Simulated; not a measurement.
**InBi: how the settings move a single-point run**

Aim: see which settings change the result for InBi, by how much, and at what cost. The cell is built on a prototype (zincblende) and needn't be the phase found in nature.

Method: reference: DFT, HSE06, plane waves, PAW.

2 further runs of the same task are left out: 2 that didn't finish.

## Step 1: The starting structure

The structure is cubic, space group F-43m (No. 216). The conventional cell has a = 6.762 Å, b = 6.762 Å, c = 6.762 Å, α = 90.00°, β = 90.00°, γ = 90.00°. Around In (site symmetry -43m) lie 4 Bi at 2.93 Å. Bi (site symmetry -43m) is surrounded by 4 In at 2.93 Å.

Coordinates:

```cif
data_structure
_symmetry_space_group_name_H-M 'P 1'
_symmetry_Int_Tables_number 1
_cell_length_a 4.7811
_cell_length_b 4.7811
_cell_length_c 4.7811
_cell_angle_alpha 60.000
_cell_angle_beta 60.000
_cell_angle_gamma 60.000
_cell_volume 77.28
loop_
_atom_site_label
_atom_site_type_symbol
_atom_site_fract_x
_atom_site_fract_y
_atom_site_fract_z
_atom_site_occupancy
In1 In 0.00000 0.00000 0.00000 1
Bi1 Bi 0.25000 0.25000 0.25000 1
```

## Step 2: Reference

input.yaml reads:

```yaml
crystal:
  lattice:
    - [0.0, 3.3807788099, 3.3807788099]
    - [3.3807788099, 0.0, 3.3807788099]
    - [3.3807788099, 3.3807788099, 0.0]
  atoms:
    - { symbol: In, position: [0.0, 0.0, 0.0] }
    - { symbol: Bi, position: [0.25, 0.25, 0.25] }
kpoints:
  mp_grid: { grid: [4, 4, 4] }
hamiltonian:
  xc: hse06
scf:
  occupations: { method: fermi_dirac, width: 0.02 }
  n_extra_bands: 4
output:
  forces: true
  stress: true
  eigenvalues: true
  write_density: true
  write_potential: true
  elf: true
  volumetric_format: npy
```

Launch:

```console
dft run input.yaml --threads 4 --pin off --max-ram 3686MiB --backend cpu --events-out ev --progress --plain --runs-dir out
```

The log of the run, cut to the lines that bear on the results:

```text
Warning: output.stress: scf.convergence.dr2_threshold = 1e-7 eV (the SCF's general default) is looser than the 2e-10 eV advised for a printed stress (1e-10 eV for each atom of the cell: 2). What an SCF threshold leaves in a stress goes as its square root, and in the free energy as the [...]
Warning: output.stress: scf.exx.energy_threshold = 1e-6 eV is looser than the 2e-8 eV advised for a stress under a hybrid functional (1e-8 eV for each atom of the cell: 2). Every SCF of the exchange loop can meet its threshold on dr2 while the loop round them stops early: no threshold on [...]
Warning: RAYON_NUM_THREADS=4 ignored (pool sized by the plan → 4); use --threads N
scf.n_extra_bands = 4 over 14 filled bands (N_el = 28.0): the run solves 18 bands
[...]
Pseudopotentials: kind: paw
Pseudopotential: In, paw, valence charge 13, recommended cutoff 420 eV (normal), In.paw
Pseudopotential: Bi, paw, valence charge 15, recommended cutoff 420 eV (normal), Bi.paw
Functional definition: HSE06
[...]
Crystal: 2 atoms, lattice volume = 77.282 Å³
Basis set: ecut = 420 eV, 1459 PW (Γ), exchange–correlation on 64×64×64 points (8 copies of the dense FFT grid, shifted against one another)
Bands: 18, of which v1, the nominal top of the filled ones, is band 14 counted from 1 (13 counted from 0)
Symmetry: 24 space group operations
Space group: F-43m (ITA 216), of the structure as read, at distance tolerance 4.3e-5 Å
k-points: 8 of 64 (time reversal used)
[...]
SCF iter   1: F=—  HF=-17994.226030 eV  |F-HF|=—  |Δ(HF+E_count)|=         —  Δρ=8.74e-4  dr2=6.93e-4  ethr=1.77e-3  ⟨swp⟩=7.9  Hψ=616  notcnv=0
[...]
Frozen-core exchange: fock
[...]
SCF 2 stopped early in 5 iterations: F = -18002.012147 eV  dr2 = 3.15e-7
hybrid outer 1: dexx = +1.270e-2 eV, tail = 2.03e-5 eV
[...]
Frozen-core exchange: fock
[...]
SCF iter   4: F=-18002.012032 eV  HF=-18002.012032 eV  |F-HF|=1.69e-9  |Δ(HF+E_count)|=   1.14e-8  Δρ=1.73e-6  dr2=2.72e-9  ethr=1.02e-10  ⟨swp⟩=4.0  Hψ=347  notcnv=0  defer=2
[...]
hybrid outer 2: dexx = +3.902e-7 eV, tail = 1.04e-8 eV, Δε = 1.55e-3 eV (about 4.68e-5 eV left of the loop's levels)
hybrid SCF converged: 2 outer / 9 inner (+7 warm-up), last move |dexx| = 3.90e-7 eV, tail = 1.04e-8 eV
Stability not checked: this state was not tested for a lower state beside it, because the functional holds exact exchange (a hybrid, or Hartree-Fock), whose exchange loop this test does not read (fock_operator; see scf.lower_state_search)
Free energy (F): -18002.012032 eV
Frozen-core exchange: fock
[...]
E sigma→0 (E₀):  -18002.011435 eV
Entropy (-TS):   -0.001194 eV (-0.597 meV/atom)
Fermi energy:    6.750910 eV
[...]
--- Forces (eV/Å), atoms counted from 1 ---
  atom   1  In     0.00000000    -0.00000000    -0.00000000
  atom   2  Bi    -0.00000000     0.00000000     0.00000000
[...]
--- Stress (GPa, compression-positive) ---
        0.142223      -0.000000      -0.000000
       -0.000000       0.142223       0.000000
       -0.000000       0.000000       0.142223
  P = ⅓ Tr σ = 0.1422 GPa (1.422 kbar)
--- Band table (eV; the first three rows and the last of 8) ---
  k-point 0: bands = ["-17.5352", "-17.5352", "-17.5352", "-17.5028", "-17.5028", "-9.8611", "-9.8611", "-9.8611", "-9.7961", "-9.7961", "-5.8286", "5.2386", "6.7370", "6.7370", "6.7370", "10.1405", "10.1405", "10.1405"]
[...]
```

It took 11 s on 4 threads of an Arm CPU, shared host; peak memory 0.96 GiB.

## Step 3: Changing settings: ecutfock_ratio 4

Changes to input.yaml since step 2:

```diff
@@ -15,2 +15,3 @@
   n_extra_bands: 4
+  exx: { ecutfock_ratio: 4 }
 output:
@@ -19,5 +20 @@
   eigenvalues: true
-  write_density: true
-  write_potential: true
-  elf: true
-  volumetric_format: npy
```

Launch:

```console
dft run input.yaml --threads 4 --pin off --max-ram 3686MiB --backend cpu --events-out ev --progress --plain --runs-dir out
```

The log of the run, cut to the lines that bear on the results:

```text
Warning: output.stress: scf.convergence.dr2_threshold = 1e-7 eV (the SCF's general default) is looser than the 2e-10 eV advised for a printed stress (1e-10 eV for each atom of the cell: 2). What an SCF threshold leaves in a stress goes as its square root, and in the free energy as the [...]
Warning: output.stress: scf.exx.energy_threshold = 1e-6 eV is looser than the 2e-8 eV advised for a stress under a hybrid functional (1e-8 eV for each atom of the cell: 2). Every SCF of the exchange loop can meet its threshold on dr2 while the loop round them stops early: no threshold on [...]
Warning: RAYON_NUM_THREADS=4 ignored (pool sized by the plan → 4); use --threads N
scf.n_extra_bands = 4 over 14 filled bands (N_el = 28.0): the run solves 18 bands
[...]
Pseudopotentials: kind: paw
Pseudopotential: In, paw, valence charge 13, recommended cutoff 420 eV (normal), In.paw
Pseudopotential: Bi, paw, valence charge 15, recommended cutoff 420 eV (normal), Bi.paw
Functional definition: HSE06
[...]
Crystal: 2 atoms, lattice volume = 77.282 Å³
Basis set: ecut = 420 eV, 1459 PW (Γ), exchange–correlation on 64×64×64 points (8 copies of the dense FFT grid, shifted against one another)
[...]
hybrid outer 2: dexx = +3.902e-7 eV, tail = 1.04e-8 eV, Δε = 1.55e-3 eV (about 4.68e-5 eV left of the loop's levels)
hybrid SCF converged: 2 outer / 9 inner (+7 warm-up), last move |dexx| = 3.90e-7 eV, tail = 1.04e-8 eV
Stability not checked: this state was not tested for a lower state beside it, because the functional holds exact exchange (a hybrid, or Hartree-Fock), whose exchange loop this test does not read (fock_operator; see scf.lower_state_search)
Free energy (F): -18002.012032 eV
Frozen-core exchange: fock
[...]
E sigma→0 (E₀):  -18002.011435 eV
Entropy (-TS):   -0.001194 eV (-0.597 meV/atom)
Fermi energy:    6.750910 eV
[...]
--- Forces (eV/Å), atoms counted from 1 ---
  atom   1  In     0.00000000    -0.00000000    -0.00000000
  atom   2  Bi    -0.00000000     0.00000000     0.00000000
[...]
--- Stress (GPa, compression-positive) ---
        0.142217      -0.000000      -0.000000
       -0.000000       0.142217       0.000000
       -0.000000       0.000000       0.142217
  P = ⅓ Tr σ = 0.1422 GPa (1.422 kbar)
--- Band table (eV; the first three rows and the last of 8) ---
  k-point 0: bands = ["-17.5352", "-17.5352", "-17.5352", "-17.5028", "-17.5028", "-9.8611", "-9.8611", "-9.8611", "-9.7961", "-9.7961", "-5.8286", "5.2386", "6.7370", "6.7370", "6.7370", "10.1405", "10.1405", "10.1405"]
[...]
```

Wall time 11 s (4 threads of an Arm CPU, shared host); peak memory 0.99 GiB.

The run with the changed ecutfock ratio converges; its total energy is not set against the reference here.

## Step 4: Changing settings: preconditioner resta

Changes to input.yaml since step 2:

```diff
@@ -15,2 +15,3 @@
   n_extra_bands: 4
+  mixing: { preconditioner: resta }
 output:
@@ -19,5 +20 @@
   eigenvalues: true
-  write_density: true
-  write_potential: true
-  elf: true
-  volumetric_format: npy
```

Launch:

```console
dft run input.yaml --threads 4 --pin off --max-ram 3686MiB --backend cpu --events-out ev --progress --plain --runs-dir out
```

The log of the run, cut to the lines that bear on the results:

```text
Warning: output.stress: scf.convergence.dr2_threshold = 1e-7 eV (the SCF's general default) is looser than the 2e-10 eV advised for a printed stress (1e-10 eV for each atom of the cell: 2). What an SCF threshold leaves in a stress goes as its square root, and in the free energy as the [...]
Warning: output.stress: scf.exx.energy_threshold = 1e-6 eV is looser than the 2e-8 eV advised for a stress under a hybrid functional (1e-8 eV for each atom of the cell: 2). Every SCF of the exchange loop can meet its threshold on dr2 while the loop round them stops early: no threshold on [...]
Warning: RAYON_NUM_THREADS=4 ignored (pool sized by the plan → 4); use --threads N
scf.n_extra_bands = 4 over 14 filled bands (N_el = 28.0): the run solves 18 bands
[...]
Pseudopotentials: kind: paw
Pseudopotential: In, paw, valence charge 13, recommended cutoff 420 eV (normal), In.paw
Pseudopotential: Bi, paw, valence charge 15, recommended cutoff 420 eV (normal), Bi.paw
Functional definition: HSE06
[...]
Crystal: 2 atoms, lattice volume = 77.282 Å³
Basis set: ecut = 420 eV, 1459 PW (Γ), exchange–correlation on 64×64×64 points (8 copies of the dense FFT grid, shifted against one another)
[...]
hybrid outer 2: dexx = +4.580e-7 eV, tail = 1.70e-8 eV, Δε = 2.62e-3 eV (about 8.44e-5 eV left of the loop's levels)
hybrid SCF converged: 2 outer / 8 inner (+7 warm-up), last move |dexx| = 4.58e-7 eV, tail = 1.70e-8 eV
Stability not checked: this state was not tested for a lower state beside it, because the functional holds exact exchange (a hybrid, or Hartree-Fock), whose exchange loop this test does not read (fock_operator; see scf.lower_state_search)
Free energy (F): -18002.012032 eV
Frozen-core exchange: fock
[...]
E sigma→0 (E₀):  -18002.011435 eV
Entropy (-TS):   -0.001194 eV (-0.597 meV/atom)
Fermi energy:    6.750889 eV
[...]
--- Forces (eV/Å), atoms counted from 1 ---
  atom   1  In     0.00000000    -0.00000000    -0.00000000
  atom   2  Bi    -0.00000000     0.00000000     0.00000000
[...]
--- Stress (GPa, compression-positive) ---
        0.143260       0.000000      -0.000000
       -0.000000       0.143260       0.000000
       -0.000000       0.000000       0.143260
  P = ⅓ Tr σ = 0.1433 GPa (1.433 kbar)
--- Band table (eV; the first three rows and the last of 8) ---
  k-point 0: bands = ["-17.5353", "-17.5353", "-17.5353", "-17.5029", "-17.5029", "-9.8611", "-9.8611", "-9.8611", "-9.7961", "-9.7961", "-5.8286", "5.2386", "6.7370", "6.7370", "6.7370", "10.1405", "10.1405", "10.1405"]
[...]
```

Run time: 9.9 s. Hardware: 4 threads of an Arm CPU, shared host; peak memory 0.95 GiB.

The changed mixing doesn't alter the result here (within 0.5 meV/atom).

## Step 5: Side by side

| run | ending | energy change | pressure (GPa) | gap (eV) | force (eV/Å) | cycles | time |
| --- | --- | --- | --- | --- | --- | --- | --- |
| reference | converged | 0 | 0.1 | 0.00 | 0.00 | 16 | 11 s |
| 1: ecutfock_ratio 4 | converged | - | 0.1 | 0.00 | 0.00 | 16 | 11 s |
| 2: preconditioner resta | converged | 0.0 meV/atom | 0.1 | 0.00 | 0.00 | 15 | 9.9 s |

Times don't compare one to one where runs were asked for different outputs or read a saved state (see the inputs); cycles may leave out searches for a lower state.

Residual by cycle in the longest SCF loop of each run; runs are numbered as in the table. The quantity is the density residual dr2, in eV.

| cycle | reference | run 1 | run 2 |
| --- | --- | --- | --- |
| 1 | 6.9e-4 | 6.9e-4 | 6.9e-4 |
| 2 | 1.4e-4 | 1.4e-4 | 2.2e-4 |
| 3 | 2.1e-5 | 2.1e-5 | 2.9e-5 |
| 4 | 7.9e-7 | 7.9e-7 | 1.2e-6 |
| 5 | 1.1e-7 | 1.1e-7 | 1.4e-7 |
| 6 | 8.7e-9 | 8.7e-9 | 8.3e-9 |
| 7 | 5.1e-10 | 5.1e-10 | 5.6e-10 |

What this shows: «preconditioner resta» leaves the energy as it was.
